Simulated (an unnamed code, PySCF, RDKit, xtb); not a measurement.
# Solving Si2H3ClO2, step by step, part 2 of 2

Given the formula Si2H3ClO2 and nothing else, which arrangement of the atoms is the most stable in the gas at 298.15 K, and what are its properties?

xtb, the unnamed code and PySCF; isolated molecules. Earlier steps stand in the parts before.

## 12. c748b at CCSD(T)/def2-SVP

Input file input.yaml:

```yaml
crystal:
  periodic: [false, false, false]
  atoms:
    - {symbol: Cl, position_ang: [0.654957, -0.737953, 2.602553]}
    - {symbol: O, position_ang: [-0.389078, 2.470695, 3.916544]}
    - {symbol: O, position_ang: [0.193128, 2.037547, 1.392780]}
    - {symbol: Si, position_ang: [-0.307721, 3.253668, 2.454450]}
    - {symbol: Si, position_ang: [0.651020, 0.532505, 0.936727]}
    - {symbol: H, position_ang: [-0.167467, 1.525472, 3.983260]}
    - {symbol: H, position_ang: [2.031908, 0.546099, 0.411703]}
    - {symbol: H, position_ang: [-0.315052, -0.035281, -0.026104]}
basis:
  gaussian: {orbitals: def2-SVP}
total_charge: 0
correlation: {method: ccsd_t, frozen_orbitals: {H: 0, Cl: 5, Si: 5, O: 1}}
```

Command:

```console
$ dft run input.yaml --threads 1 --pin off --max-ram 2610MiB --events-out events.jsonl --progress --plain --runs-dir runs
```

What it wrote, shortened:

```text
Warning: RAYON_NUM_THREADS=1 ignored (pool sized by the plan → 1); use --threads N
Functional definition: HF
  name "HF"
[...]
902 factors; integrals over basis functions are off by at most 1.1e-3 eV
[...]
mean field -32342.12403500 eV, -1188.5511360073 hartree, gradient 2.0e-6 eV, S^2 0.000000; 0 other end points of the search recorded, 0 dependent functions left out
17 core orbitals not correlated: weight in the atoms' cores, before any rotation towards them, 1.000 or more for the frozen orbitals, at most 0.000 for the correlated occupied ones
reference -32342.12403500 eV, -1188.5511360073 hartree; 15, 15 occupied and 65, 65 virtual orbitals, 902 factors
second order -18.29937688 eV of doubles, -0.00000000 eV of singles
cycle   1  -18.83104567 eV  change   -5.3e-1 eV  update   1.1e-1
[...]
cycle  10  -19.46708436 eV  change    9.9e-9 eV  update   1.0e-5
perturbative correction -0.46623657 eV, -0.0171338779 hartree
Total energy: -32362.05735593 eV, -1189.2836720402 hartree
```

It took 5.4 s on 1 thread of Intel Xeon 6975P-C (Granite Rapids), shared host.

## 13. The ranking

Energies in kcal/mol from c752a; G adds the thermal terms to the CCSD(T)/def2-SVP + MP2/def2-TZVPP - MP2/def2-SVP energy. The columns left of the relaxed level are at the tight-binding geometries.

```tsv
label	SMILES	spin	GFN2-xTB	HF/STO-3G	r2SCAN-D4/def2-SVP	B3LYP/6-31G*	HF/def2-SVP	MP2/def2-SVP	CCSD(T)/def2-SVP + MP2/def2-TZVPP - MP2/def2-SVP	G	share at equilibrium	T1
c752a	[Cl][SiH]1[O][SiH2][O]1 ‡	singlet	0.0	0.0	0.0	0.0	0.0	0.0	0.0	0.0	100.0 %	0.012
c748b	O[Si]O[SiH2]Cl	singlet	23.5	12.8	22.1	23.9	21.4	25.8	27.0	25.0	< 0.1 %	0.014
c660b	O=[SiH]O[SiH2]Cl	singlet	-6.1	61.3	33.6	34.1	38.8	34.9	37.2	33.2	< 0.1 %	0.017
```

‡ marks the bonded skeleton alone, with all bonds drawn single: no Lewis structure was assigned that passes a check against the bond lengths.

Lowest found: c752a, `[Cl][SiH]1[O][SiH2][O]1` ‡, a singlet of point group Cs. Bond lengths: Cl1–Si4 2.054 Å, O2–Si4 1.682 Å, O3–Si4 1.682 Å, O2–Si5 1.701 Å, O3–Si5 1.701 Å, Si4–H6 1.471 Å, Si5–H7 1.480 Å, Si5–H8 1.479 Å. Some angles: Cl1–Si4–O2 113.6°, Cl1–Si4–O3 113.6°, O2–Si4–O3 90.4°, Si4–O2–Si5 90.3°, Si4–O3–Si5 90.3°, O2–Si5–O3 89.1°, Cl1–Si4–H6 107.7°, O2–Si4–H6 115.6°, O3–Si4–H6 115.6°, O2–Si5–H7 113.4°.

```xyz
8

Cl   -2.1333    1.3387   -0.9297
O    -0.3331   -1.0384    0.0296
O     0.8803    0.5543   -1.2692
Si   -0.6826   -0.0678   -1.2994
Si    1.2471   -0.4100    0.0837
H    -1.0581   -0.7837   -2.5281
H     2.2923   -1.4231   -0.1823
H     1.5443    0.3632    1.3096
```

‡ marks the bonded skeleton alone, with all bonds drawn single: no Lewis structure was assigned that passes a check against the bond lengths.

## 14. Density, orbitals and dipole (PBE0/def2-TZVPD)

Input file input.yaml:

```yaml
basis:
  gaussian:
    orbitals: def2-TZVPD
crystal:
  periodic: [false, false, false]
  atoms:
    - {symbol: Cl, position_ang: [-2.133256, 1.338685, -0.929687]}
    - {symbol: O, position_ang: [-0.333069, -1.038443, 0.029601]}
    - {symbol: O, position_ang: [0.880273, 0.554324, -1.269194]}
    - {symbol: Si, position_ang: [-0.682639, -0.067779, -1.299391]}
    - {symbol: Si, position_ang: [1.247123, -0.410016, 0.083709]}
    - {symbol: H, position_ang: [-1.058067, -0.783704, -2.528092]}
    - {symbol: H, position_ang: [2.292257, -1.423123, -0.182341]}
    - {symbol: H, position_ang: [1.544312, 0.363200, 1.309567]}
hamiltonian:
  xc: {name: PBE0}
output:
  forces: true
  orbitals: {seedname: orbitals}
```

Command:

```console
$ dft run input.yaml --threads 1 --pin off --max-ram 2610MiB --events-out events.jsonl --progress --plain --runs-dir runs
```

What it wrote, shortened:

```text
Warning: RAYON_NUM_THREADS=1 ignored (pool sized by the plan → 1); use --threads N
Functional definition: PBE0
  name "PBE0"
[...]
1421 factors; their error is unknown
[...]
mean field -32414.02205470 eV, -1191.1933394968 hartree, gradient 2.3e-5 eV, S^2 0.000000; 0 other end points of the search recorded, 0 dependent functions left out
[...]
reference -32414.02210310 eV, -1191.1933412756 hartree; 32, 32 occupied and 207, 207 virtual orbitals, 1421 factors
[...]
Atom 3 at    -0.682639    -0.067779    -1.299391 Å, force     0.475165     0.165990     0.647452 eV/Å
Atom 4 at     1.247123    -0.410016     0.083709 Å, force    -0.776371     0.127102    -0.569588 eV/Å
Atom 5 at    -1.058067    -0.783704    -2.528092 Å, force     0.018270     0.014155     0.034408 eV/Å
Atom 6 at     2.292257    -1.423123    -0.182341 Å, force    -0.040308     0.016722    -0.017143 eV/Å
Atom 7 at     1.544312     0.363200     1.309567 Å, force    -0.033351    -0.002972    -0.034789 eV/Å
Dipole moment:     0.221115    -0.160505     0.009732 e Å
```

Run time: 9.3 s. Hardware: 1 thread of Intel Xeon 6975P-C (Granite Rapids), shared host; peak memory 0.74 GiB.

## 15. Frequencies after a tight-binding relaxation (GFN2-xTB)

Input file start.xyz:

```xyz
8
c752a
Cl    -2.133256     1.338685    -0.929687
O     -0.333069    -1.038443     0.029601
O      0.880273     0.554324    -1.269194
Si    -0.682639    -0.067779    -1.299391
Si     1.247123    -0.410016     0.083709
H     -1.058067    -0.783704    -2.528092
H      2.292257    -1.423123    -0.182341
H      1.544312     0.363200     1.309567
```

Command:

```console
$ xtb start.xyz --gfn 2 --ohess tight
```

What it wrote, shortened:

```text
[...]
         ::                     SUMMARY                     ::
         :::::::::::::::::::::::::::::::::::::::::::::::::::::
         :: total energy             -17.879221347631 Eh    ::
         :: gradient norm              0.000114366836 Eh/a0 ::
         :: HOMO-LUMO gap              5.554112937102 eV    ::
         ::.................................................::
         :: SCC energy               -17.963997353573 Eh    ::
         :: -> isotropic ES            0.103092170313 Eh    ::
         :: -> anisotropic ES         -0.010541448834 Eh    ::
         :: -> anisotropic XC         -0.014384620188 Eh    ::
         :: -> dispersion             -0.006386297332 Eh    ::
         :: repulsion energy           0.084776005941 Eh    ::
         :: add. restraining           0.000000000000 Eh    ::
         :: total charge              -0.000000000000 e     ::
         :::::::::::::::::::::::::::::::::::::::::::::::::::::
[...]
          | TOTAL ENERGY              -17.879221347637 Eh   |
          | TOTAL ENTHALPY            -17.835939942263 Eh   |
          | TOTAL FREE ENERGY         -17.873842143950 Eh   |
          | GRADIENT NORM               0.000114199265 Eh/α |
[...]
```

## 16. Electronic excitations (TD-B3LYP/def2-SVPD)

An in-house driver calls PySCF's response routines at TD-B3LYP/def2-SVPD; it has no typed input.

What it wrote:

```text
coarse grid: 8904 points
cycle   1  E = -1190.8852003271  dE =  7.390e-01  |g| = 1.054e+00  |ddm| = 3.614e+00
cycle   2  E = -1190.3805550865  dE =  5.046e-01  |g| = 1.896e+00  |ddm| = 3.054e+00
cycle   3  E = -1191.0971658115  dE = -7.166e-01  |g| = 1.070e-01  |ddm| = 2.010e+00
cycle   4  E = -1191.0993879579  dE = -2.222e-03  |g| = 5.780e-02  |ddm| = 2.615e-01
cycle   5  E = -1191.1003280928  dE = -9.401e-04  |g| = 7.491e-03  |ddm| = 8.980e-02
cycle   6  E = -1191.1003438489  dE = -1.576e-05  |g| = 1.376e-03  |ddm| = 1.294e-02
cycle   7  E = -1191.1003443642  dE = -5.152e-07  |g| = 2.832e-04  |ddm| = 2.531e-03
final grid: 74136 points
cycle   8  E = -1191.2511459145  dE = -6.824e-06  |g| = 2.233e-03  |ddm| = 3.338e-02
cycle   9  E = -1191.2511448384  dE =  1.076e-06  |g| = 3.247e-03  |ddm| = 6.078e-03
cycle  10  E = -1191.2511469211  dE = -2.083e-06  |g| = 3.630e-04  |ddm| = 3.438e-03
cycle  11  E = -1191.2511469492  dE = -2.806e-08  |g| = 8.406e-05  |ddm| = 5.370e-04
cycle  12  E = -1191.2511469511  dE = -1.898e-09  |g| = 1.667e-05  |ddm| = 1.331e-04
cycle  13  E = -1191.2511469511  dE = -7.685e-11  |g| = 5.487e-06  |ddm| = 3.141e-05
converged SCF energy = -1191.2511469511

Static polarisability (au): isotropic 64.080, principal 52.382 61.869 77.989

Singlet excitations
state   eV       nm        f      main configurations
  1   6.8908    179.9   0.00028   H->L 0.99
  2   7.2412    171.2   0.02009   H-1->L 0.85, H-4->L 0.10
  3   7.3065    169.7   0.00296   H-3->L 0.95
  4   7.3793    168.0   0.00021   H-2->L 0.97
  5   7.9376    156.2   0.01486   H-4->L 0.81, H-1->L 0.09
  6   8.0507    154.0   0.01155   H->L+1 0.81, H->L+2 0.12
  7   8.2921    149.5   0.00253   H-1->L+2 0.44, H-1->L+1 0.43
  8   8.3219    149.0   0.03893   H-2->L+2 0.36, H->L+2 0.31, H-2->L+1 0.17

Triplet excitations (Tamm-Dancoff, eV): 6.5632 6.9915 7.1116
```

The roots found:

```tsv
excited state	energy (eV)	strength
1	6.891	0.0003
2	7.241	0.0201
3	7.306	0.0030
4	7.379	0.0002
5	7.938	0.0149
6	8.051	0.0115
7	8.292	0.0025
8	8.322	0.0389
```

## 17. NMR shieldings (GIAO PBE0/pcSseg-1)

An in-house driver calls PySCF's response routines at GIAO PBE0/pcSseg-1; it has no typed input.

What it wrote:

```text
coarse grid: 8904 points
cycle   1  E = -1190.7816590415  dE =  7.443e-01  |g| = 1.017e+00  |ddm| = 2.842e+00
cycle   2  E = -1190.4954059425  dE =  2.863e-01  |g| = 1.598e+00  |ddm| = 1.825e+00
cycle   3  E = -1190.9692605784  dE = -4.739e-01  |g| = 7.878e-02  |ddm| = 1.212e+00
cycle   4  E = -1190.9703563627  dE = -1.096e-03  |g| = 4.166e-02  |ddm| = 1.348e-01
cycle   5  E = -1190.9707599593  dE = -4.036e-04  |g| = 4.590e-03  |ddm| = 4.851e-02
cycle   6  E = -1190.9707640105  dE = -4.051e-06  |g| = 1.282e-03  |ddm| = 5.835e-03
final grid: 74136 points
cycle   7  E = -1191.0166742590  dE = -7.692e-06  |g| = 9.383e-03  |ddm| = 1.219e-02
cycle   8  E = -1191.0166541491  dE =  2.011e-05  |g| = 1.404e-02  |ddm| = 1.468e-02
cycle   9  E = -1191.0166881723  dE = -3.402e-05  |g| = 6.237e-04  |ddm| = 9.411e-03
cycle  10  E = -1191.0166882289  dE = -5.660e-08  |g| = 1.380e-04  |ddm| = 5.517e-04
cycle  11  E = -1191.0166882338  dE = -4.858e-09  |g| = 2.637e-05  |ddm| = 1.901e-04
cycle  12  E = -1191.0166882339  dE = -1.558e-10  |g| = 9.620e-06  |ddm| = 3.401e-05
converged SCF energy = -1191.0166882339

GIAO shielding tensors (ppm)
atom      isotropic    diamagn.    paramagn.     s11        s22        s33       span
  0 Cl     813.123    1148.854    -335.732    683.482    752.450   1003.435    319.953
  1 O      197.924     395.965    -198.041    130.226    169.805    293.740    163.514
  2 O      197.919     396.243    -198.324    130.219    169.804    293.734    163.515
  3 Si     353.654     878.279    -524.625    344.911    348.977    367.075     22.164
  4 Si     342.886     878.883    -535.996    303.017    351.498    374.144     71.127
  5 H       25.623      26.773      -1.151     21.170     23.721     31.977     10.807
  6 H       25.842      27.950      -2.108     22.850     23.302     31.374      8.524
  7 H       25.796      29.151      -3.356     22.656     23.490     31.241      8.584
```

Isotropic shieldings (absolute, not shifts):

```tsv
atoms	shielding (ppm)
Cl1	813.1
O2	197.9
O3	197.9
Si4	353.7
Si5	342.9
H6	25.62
H7	25.84
H8	25.80
```

## 18. The cation at the same geometry (PBE0/def2-TZVPD)

Input file input.yaml:

```yaml
crystal:
  periodic: [false, false, false]
  atoms:
    - symbol: Cl
      position_ang: [-2.133256, 1.338685, -0.929687]
    - symbol: O
      position_ang: [-0.333069, -1.038443, 0.029601]
    - symbol: O
      position_ang: [0.880273, 0.554324, -1.269194]
    - symbol: Si
      position_ang: [-0.682639, -0.067779, -1.299391]
    - symbol: Si
      position_ang: [1.247123, -0.410016, 0.083709]
    - symbol: H
      position_ang: [-1.058067, -0.783704, -2.528092]
    - symbol: H
      position_ang: [2.292257, -1.423123, -0.182341]
    - symbol: H
      position_ang: [1.544312, 0.363200, 1.309567]
basis:
  gaussian: {orbitals: def2-TZVPD}
total_charge: 1
hamiltonian: {xc: pbe0}
magnetization: {spin_polarized: true, initial_magnetization: 1}
```

Command:

```console
$ dft run input.yaml --threads 1 --pin off --max-ram 2610MiB --events-out events.jsonl --progress --plain --runs-dir runs
```

What it wrote, shortened:

```text
Warning: RAYON_NUM_THREADS=1 ignored (pool sized by the plan → 1); use --threads N
[... 2 set-up lines as earlier in the session ...]
[...]
1421 factors; their error is unknown
[...]
mean field -32402.74056927 eV, -1190.7787525543 hartree, gradient 7.9e-6 eV, S^2 0.758045; 8 other end points of the search recorded, 0 dependent functions left out
reference -32402.74061530 eV, -1190.7787542457 hartree; 32, 31 occupied and 207, 208 virtual orbitals, 1421 factors
Total energy: -32402.74061530 eV, -1190.7787542457 hartree
```

Wall time 3 min (1 thread of Intel Xeon 6975P-C (Granite Rapids), shared host); peak memory 0.81 GiB.

Difference from the parent: 11.28 eV.

## 19. The anion at the same geometry (PBE0/def2-TZVPD)

Input file input.yaml:

```yaml
crystal:
  periodic: [false, false, false]
  atoms:
    - {symbol: Cl, position_ang: [-2.133256, 1.338685, -0.929687]}
    - {symbol: O, position_ang: [-0.333069, -1.038443, 0.029601]}
    - {symbol: O, position_ang: [0.880273, 0.554324, -1.269194]}
    - {symbol: Si, position_ang: [-0.682639, -0.067779, -1.299391]}
    - {symbol: Si, position_ang: [1.247123, -0.410016, 0.083709]}
    - {symbol: H, position_ang: [-1.058067, -0.783704, -2.528092]}
    - {symbol: H, position_ang: [2.292257, -1.423123, -0.182341]}
    - {symbol: H, position_ang: [1.544312, 0.363200, 1.309567]}
basis:
  gaussian: {orbitals: def2-TZVPD}
total_charge: -1
magnetization: {spin_polarized: true, initial_magnetization: 1}
hamiltonian: {xc: {name: PBE0}}
scf: {lower_state_search: "off"}
```

Command:

```console
$ dft run input.yaml --threads 1 --pin off --max-ram 2610MiB --events-out events.jsonl --progress --plain --runs-dir runs
```

What it wrote, shortened:

```text
Warning: RAYON_NUM_THREADS=1 ignored (pool sized by the plan → 1); use --threads N
[... 2 set-up lines as earlier in the session ...]
[...]
1421 factors; their error is unknown
[...]
mean field -32413.46662473 eV, -1191.1729278222 hartree, gradient 6.0e-6 eV, S^2 0.753183; 0 other end points of the search recorded, 0 dependent functions left out
reference -32413.46666823 eV, -1191.1729294206 hartree; 33, 32 occupied and 206, 207 virtual orbitals, 1421 factors
Total energy: -32413.46666823 eV, -1191.1729294206 hartree
Checks for a lower state left out: stability, starts, cluster_reference, orbital_swaps, neighbouring_geometries, increment
```

Wall time 11 s (1 thread of Intel Xeon 6975P-C (Granite Rapids), shared host).

Parent less the species with the added electron: -0.56 eV. The extra electron isn't bound at this geometry, so the number measures the basis, not the molecule.

## 20. The triplet at the same geometry (PBE0/def2-TZVPD)

Input file input.yaml:

```yaml
crystal:
  periodic: [false, false, false]
  atoms:
    - symbol: Cl
      position_ang: [-2.133256, 1.338685, -0.929687]
    - symbol: O
      position_ang: [-0.333069, -1.038443, 0.029601]
    - symbol: O
      position_ang: [0.880273, 0.554324, -1.269194]
    - symbol: Si
      position_ang: [-0.682639, -0.067779, -1.299391]
    - symbol: Si
      position_ang: [1.247123, -0.410016, 0.083709]
    - symbol: H
      position_ang: [-1.058067, -0.783704, -2.528092]
    - symbol: H
      position_ang: [2.292257, -1.423123, -0.182341]
    - symbol: H
      position_ang: [1.544312, 0.363200, 1.309567]
basis:
  gaussian: {orbitals: def2-TZVPD}
magnetization: {spin_polarized: true, initial_magnetization: 2}
hamiltonian: {xc: {name: PBE0}}
```

Command:

```console
$ dft run input.yaml --threads 1 --pin off --max-ram 2610MiB --events-out events.jsonl --progress --plain --runs-dir runs
```

What it wrote, shortened:

```text
Warning: RAYON_NUM_THREADS=1 ignored (pool sized by the plan → 1); use --threads N
[... 2 set-up lines as earlier in the session ...]
[...]
1421 factors; their error is unknown
[...]
mean field -32407.46506075 eV, -1190.9523744138 hartree, gradient 1.6e-5 eV, S^2 2.006570; 6 other end points of the search recorded, 0 dependent functions left out
reference -32407.46511035 eV, -1190.9523762365 hartree; 33, 31 occupied and 206, 208 virtual orbitals, 1421 factors
Total energy: -32407.46511035 eV, -1190.9523762365 hartree
```

Run time: 41 s. Hardware: 1 thread of Intel Xeon 6975P-C (Granite Rapids), shared host; peak memory 0.68 GiB.

It lies 6.56 eV above the singlet.

## 21. Outcome

This closing draws on all 2 parts.

| quantity | value |
| --- | --- |
| lowest structure found | [Cl][SiH]1[O][SiH2][O]1 ‡, singlet, Cs |
| next finalist | O[Si]O[SiH2]Cl, singlet, 25.0 kcal/mol higher in G |
| share at equilibrium, among the finalists | 100.0 % |
| funnel | 89 starts, 78 minima at GFN2-xTB, 10 screening runs, 1 rescued, 3 relaxed, 3 ranked |
| harmonic wavenumbers, lowest and highest (B3LYP/6-31G*) | 126 and 2342 cm⁻¹ |
| rotational constants, same geometry | 0.2235, 0.05328, 0.05076 cm⁻¹ |
| dipole moment (PBE0/def2-TZVPD) | 1.31 D |
| HOMO energy (PBE0/def2-TZVPD) | -9.26 eV |
| LUMO energy (PBE0/def2-TZVPD) | -0.89 eV |
| HOMO–LUMO gap (PBE0/def2-TZVPD) | 8.37 eV |
| lowest excitation (TD-B3LYP/def2-SVPD) | 6.89 eV (f = 0.000) |
| strongest of the states computed, same level | 8.32 eV (f = 0.039) |
| lowest triplet excitation, same level, Tamm-Dancoff | 6.56 eV |
| vertical ionisation energy | 11.28 eV |
| vertical electron affinity | -0.56 eV (unbound: the value depends on the basis) |
| vertical triplet less singlet | +6.56 eV |

The search ends on `[Cl][SiH]1[O][SiH2][O]1` ‡. The margin of 25.0 kcal/mol over the next finalist is beyond the usual error of the last level; it says nothing of structures that weren't ranked. HF/STO-3G, r2SCAN-D4/def2-SVP, B3LYP/6-31G*, HF/def2-SVP and MP2/def2-SVP already put its bonding pattern lowest among the structures in one piece; GFN2-xTB favours the singlet O=[SiH]O[SiH2]Cl. The search is not exhaustive (a finite list of starts, one conformer a finalist), so a lower isomer can't be ruled out. Patterns outside the rules of the enumeration were met only by chance.

‡ marks the bonded skeleton alone, with all bonds drawn single: no Lewis structure was assigned that passes a check against the bond lengths.
